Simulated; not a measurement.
This script for a ladder of methods at one geometry of C2H6GeO, SMILES [CH3][GeH2][CH]=O with the Python package of the program (0.2.0) holds a mistake.

Script `methods_c2h6geo.py`:
```python
from pathlib import Path

import dft as az
import numpy as np

GEOMETRY = """
C     0.40290    1.37700   -0.00630
Ge   -0.67360   -0.20720   -0.31280
C     0.28370   -1.70760    0.34320
O     0.69540   -1.75210    1.53290
H    -0.21250    2.28460   -0.42320
H     0.53610    1.56830    1.06710
H     1.35210    1.35000   -0.54570
H    -1.98650   -0.08480    0.42640
H    -0.91950   -0.36940   -1.78780
H     0.60480   -2.50990   -0.29070
"""

molecule = az.Crystal.molecule()
for line in GEOMETRY.strip().splitlines():
    symbol, *xyz = line.split()
    molecule = molecule.atom(symbol, [float(v) for v in xyz])

base = molecule.calculation().basis("def2-SVP")

print("functional    E (Ha)        dipole (D)   HOMO (eV)  LUMO (eV)")
for name in ["r2scan0", "hse06", "b3lyp", "cam_b3lyp", "lda"]:
    report = base.functional(name).forces().orbitals().run(threads=1, runs_dir="runs").report
    lines = Path(report["orbitals_path"]).read_text().splitlines()
    field_of = lambda key: [line.split("=")[1].strip() for line in lines if line.startswith(key)]
    orbitals = [(27.211386 * float(e), s, float(n)) for e, s, n in zip(field_of("Ene="), field_of("Spin="), field_of("Occup="))]
    homo = max(e for e, _, n in orbitals if n > 0.5)
    lumo = min(e for e, _, n in orbitals if n < 0.5)
    dipole = 4.803205 * np.linalg.norm(report["charge_distribution"]["dipole_moment_e_ang"])
    print(f"{name:10s} {report['free_energy_ev'] / 27.211386246:14.6f} {dipole:9.3f} {homo:11.3f} {lumo:10.3f}")
```

```console
$ python methods_c2h6geo.py
Traceback (most recent call last):
  File "methods_c2h6geo.py", line 24, in <module>
    base = molecule.calculation().basis("def2-SVP")
  ...
dft.errors.InputError: .basis: cutoff (an energy: a number in eV, or e.g. 30 * az.Ry) is a number, got 'def2-SVP'
$ echo $?
1
```
(Library frames cut from the traceback.)

Find the fault and give the corrected script.

The fault: the basis name must go under gaussian=. Mended:

```diff
--- before
+++ after
@@ -23,3 +23,3 @@
 
-base = molecule.calculation().basis("def2-SVP")
+base = molecule.calculation().basis(gaussian="def2-SVP")
```

The mended script runs so:

`python methods_c2h6geo.py` gives:
```text
functional    E (Ha)        dipole (D)   HOMO (eV)  LUMO (eV)
r2scan0      -2231.493776     2.351      -7.214     -1.602
hse06        -2231.181378     2.239      -6.558     -2.060
b3lyp        -2231.677597     2.182      -6.685     -1.874
cam_b3lyp    -2231.673045     2.264      -8.350     -0.369
lda          -2227.165620     2.076      -5.439     -2.982
```

What to keep in mind:
- Total energies depend on the basis set; only differences at equal settings carry meaning.
- The geometry is a force-field or estimated start, not a minimum of this method, and the basis set is short of its limit. A lower total doesn't mark the better method: functionals have no common bound, and MP2 and coupled cluster aren't variational.
- b3lyp holds the VWN-RPA fit, as in Gaussian; the form of ORCA and Turbomole is b3lyp5.
- Levels such as HOMO and LUMO are orbital energies: with these approximate functionals they aren't the ionisation energy and electron affinity, and their gap isn't the fundamental gap.
- hse06 follows the composition of plane-wave codes, whose totals differ by tens of mHa, up to about 0.1 Ha, from the form usual in Gaussian-basis programs (wpbeh).
- Finished in 24 s on 1 thread of Arm Neoverse V2, on a shared host, peak memory 0.32 GiB.
